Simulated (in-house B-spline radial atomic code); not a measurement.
**K¹⁸⁺: a test of the first knot**

How far can the first knot be changed before the K¹⁸⁺ run goes wrong?

Program: in-house B-spline radial atomic code version 1. Level of theory: scalar-relativistic (spin-free one-electron X2C) PBEsol, spin-polarised, spherical fractional occupations, Fermi nucleus, basis-set limit. These are calculated values, not measurements, unless marked.

## 1. The atom as given

```
element       : potassium (Z = 19)
charge        : +18
electrons     : 1
configuration : 1s1
Hamiltonian   : scalar-relativistic (X2C)
nucleus       : Fermi, rms radius 3.435 fm
```

Where spins are not typed, each open shell is filled with up spins first.

A run counts as converged when the orbital gradient is under the tolerance times 19 hartree (or under the basis's noise floor) and the energy moved by less than 1e-8 hartree times the root of its size. Energy differences under 5e-07 hartree are noise.

Settings, as recorded:

```ini
Z = 19
electrons = 1.0
configuration = 1s1
hamiltonian = x2c
method = pbesol
spin_polarised = True
nucleus = fermi
rms_radius = 3.4349
mass_number = 39
atomic_mass = 38.96370648482
speed_of_light = 137.035999084
knot_spacing = 0.22
spline_order = 8
gauss_points = 12
box_radius = 3.21
max_iterations = 70
damping = 0.5
damped_steps = 3
diis_vectors = 10
tolerance = 1e-08
start = Thomas-Fermi
```

From the earlier run of the reference: total energy -181.011259 hartree. Levels, eight at most:

```
orbital  occupation  energy (eV)  <r> (bohr)
  1s up           1     -4806.87     0.07836
```

## 2. First knot 5.26e-06

The settings differ from step 1 so:

```diff
@@ -15,2 +15,3 @@
 box_radius = 3.21
+first_knot = 5.26e-06
 max_iterations = 70
```

On the command line:

```console
> python run_scf.py task.json out
```

One command runs all members of the session, one after another, from task.json.

From the run's result record (rounded, not every field):

```text
status: converged
scf [iteration, energy, orbital gradient]:
  - [1, -181.010427969, 0.0656]
  - [2, -181.011259103, 0.000261]
  - [3, -181.011259124, 0.000129]
  - [4, -181.01125913, 6.41e-05]
  - [5, -181.011259131, 6.38e-07]
  - [6, -181.011259131, 1.28e-09]
energy [hartree]: {"total": -181.011259132, "kinetic": 182.800254692, "nuclear": -364.174911196, "coulomb": 5.99259345442, "xc": -5.62919608128}
orbitals [hartree, bohr; first row names the columns]:
  - ["name", "occ", "eps", "<r>"]
  - ["1s up", 1.0, -176.64929, 0.078357]
sum_r [bohr^k]: {"-1": 19.3172, "1": 0.07835732, "2": 0.008220552}
energy_minus_base [hartree]: -2.69877489e-08
```

Run time: 0.03 s. Hardware: 1 thread, shared host.

energy_minus_base is the energy less that of the reference run.

## 3. First knot 5.26e-05

The settings differ from step 2 so:

```diff
@@ -15,3 +15,3 @@
 box_radius = 3.21
-first_knot = 5.26e-06
+first_knot = 5.26e-05
 max_iterations = 70
```

Main fields:

```text
status: converged
scf [iteration, energy, orbital gradient]:
  - [1, -181.010427947, 0.0672]
  - [2, -181.011259081, 0.000255]
  - [3, -181.011259103, 0.000126]
  - [4, -181.011259108, 6.26e-05]
  - [5, -181.01125911, 6.1e-07]
  - [6, -181.01125911, 8.46e-10]
energy [hartree]: {"total": -181.01125911, "kinetic": 182.800254684, "nuclear": -364.174911167, "coulomb": 5.99259345423, "xc": -5.62919608163}
orbitals [hartree, bohr; first row names the columns]:
  - ["name", "occ", "eps", "<r>"]
  - ["1s up", 1.0, -176.64929, 0.078357]
sum_r [bohr^k]: {"-1": 19.3172, "1": 0.07835732, "2": 0.008220552}
energy_minus_base [hartree]: -5.27671773e-09
```

It took 0.02 s on 1 thread, shared host.

## 4. First knot 0.000526

The settings differ from step 3 so:

```diff
@@ -15,3 +15,3 @@
 box_radius = 3.21
-first_knot = 5.26e-05
+first_knot = 0.000526
 max_iterations = 70
```

Main fields:

```text
status: converged
scf [iteration, energy, orbital gradient]:
  - [1, -181.01045328, 0.0663]
  - [2, -181.011284414, 0.00026]
  - [3, -181.011284436, 0.000129]
  - [4, -181.011284441, 6.37e-05]
  - [5, -181.011284443, 6.37e-07]
  - [6, -181.011284443, 8.8e-10]
energy [hartree]: {"total": -181.011284443, "kinetic": 182.800338706, "nuclear": -364.175020488, "coulomb": 5.99259436792, "xc": -5.62919702865}
orbitals [hartree, bohr; first row names the columns]:
  - ["name", "occ", "eps", "<r>"]
  - ["1s up", 1.0, -176.64931, 0.078357]
sum_r [bohr^k]: {"-1": 19.31721, "1": 0.07835731, "2": 0.00822055}
energy_minus_base [hartree]: -2.53381986e-05
```

Run time: 0.01 s. Hardware: 1 thread, shared host.

## 5. First knot 0.00526

The settings differ from step 4 so:

```diff
@@ -15,3 +15,3 @@
 box_radius = 3.21
-first_knot = 0.000526
+first_knot = 0.00526
 max_iterations = 70
```

Main fields:

```text
status: converged
scf [iteration, energy, orbital gradient]:
  - [1, -181.010616662, 0.0668]
  - [2, -181.011447808, 0.000258]
  - [3, -181.01144783, 0.000128]
  - [4, -181.011447835, 6.33e-05]
  - [5, -181.011447837, 6.19e-07]
  - [6, -181.011447837, 8.48e-10]
energy [hartree]: {"total": -181.011447837, "kinetic": 182.800706354, "nuclear": -364.175551995, "coulomb": 5.99260021946, "xc": -5.62920241564}
orbitals [hartree, bohr; first row names the columns]:
  - ["name", "occ", "eps", "<r>"]
  - ["1s up", 1.0, -176.64947, 0.078357]
sum_r [bohr^k]: {"-1": 19.3172, "1": 0.07835723, "2": 0.008220536}
energy_minus_base [hartree]: -0.000188732675
```

It took 0.01 s on 1 thread, shared host.

## 6. First knot 0.0158

The settings differ from step 5 so:

```diff
@@ -15,3 +15,3 @@
 box_radius = 3.21
-first_knot = 0.00526
+first_knot = 0.0158
 max_iterations = 70
```

Main fields:

```text
status: converged
scf [iteration, energy, orbital gradient]:
  - [1, -181.008796079, 0.0671]
  - [2, -181.009627087, 0.00026]
  - [3, -181.009627109, 0.000129]
  - [4, -181.009627114, 6.39e-05]
  - [5, -181.009627116, 6.22e-07]
  - [6, -181.009627116, 8.51e-10]
energy [hartree]: {"total": -181.009627116, "kinetic": 182.793534752, "nuclear": -364.166580122, "coulomb": 5.9925345947, "xc": -5.62911634013}
orbitals [hartree, bohr; first row names the columns]:
  - ["name", "occ", "eps", "<r>"]
  - ["1s up", 1.0, -176.6477, 0.078358]
sum_r [bohr^k]: {"-1": 19.31652, "1": 0.07835803, "2": 0.008220689}
energy_minus_base [hartree]: 0.00163198867
```

Wall time 0.01 s (1 thread, shared host).

## 7. First knot 0.0526

The settings differ from step 6 so:

```diff
@@ -15,3 +15,3 @@
 box_radius = 3.21
-first_knot = 0.0158
+first_knot = 0.0526
 max_iterations = 70
```

Main fields:

```text
status: converged
scf [iteration, energy, orbital gradient]:
  - [1, -180.988882737, 0.0761]
  - [2, -180.989712868, 0.000338]
  - [3, -180.989712889, 0.000167]
  - [4, -180.989712895, 8.3e-05]
  - [5, -180.989712897, 7.69e-07]
  - [6, -180.989712897, 1.01e-09]
energy [hartree]: {"total": -180.989712897, "kinetic": 182.722391562, "nuclear": -364.075645935, "coulomb": 5.99181683602, "xc": -5.62827535962}
orbitals [hartree, bohr; first row names the columns]:
  - ["name", "occ", "eps", "<r>"]
  - ["1s up", 1.0, -176.62834, 0.078367]
sum_r [bohr^k]: {"-1": 19.30969, "1": 0.07836675, "2": 0.008222357}
energy_minus_base [hartree]: 0.0215462079
```

It took 0.01 s on 1 thread, shared host.

## 8. First knot 0.158

The settings differ from step 7 so:

```diff
@@ -15,3 +15,3 @@
 box_radius = 3.21
-first_knot = 0.0526
+first_knot = 0.158
 max_iterations = 70
```

Main fields:

```text
status: converged
scf [iteration, energy, orbital gradient]:
  - [1, -180.819029726, 0.137]
  - [2, -180.819855431, 0.000707]
  - [3, -180.819855453, 0.000352]
  - [4, -180.819855458, 0.000175]
  - [5, -180.81985546, 1.53e-06]
  - [6, -180.81985546, 1.58e-09]
energy [hartree]: {"total": -180.81985546, "kinetic": 182.172117853, "nuclear": -363.356367288, "coulomb": 5.98630309462, "xc": -5.62190911905}
orbitals [hartree, bohr; first row names the columns]:
  - ["name", "occ", "eps", "<r>"]
  - ["1s up", 1.0, -176.46266, 0.078439]
sum_r [bohr^k]: {"-1": 19.2571, "1": 0.07843863, "2": 0.008236566}
energy_minus_base [hartree]: 0.191403645
```

It took 0.01 s on 1 thread, shared host.

## 9. Results

| run | outcome | iterations | energy less the reference (hartree) |
| --- | --- | --- | --- |
| reference | converged | 6 | 0 |
| first knot 5.26e-06 | converged | 6 | below noise |
| first knot 5.26e-05 | converged | 6 | below noise |
| first knot 0.000526 | converged | 6 | -2.53e-05 |
| first knot 0.00526 | converged | 6 | -0.000189 |
| first knot 0.0158 | converged | 6 | +0.00163 |
| first knot 0.0526 | converged | 6 | +0.0215 |
| first knot 0.158 | converged | 6 | +0.191 |

Of 7 changed inputs, 2 gave the reference energy within 1e-05 hartree and 5 converged to another value. The worst converged miss is +0.191 hartree (first knot 0.158): the first knot lies too far out to describe the region near the nucleus.
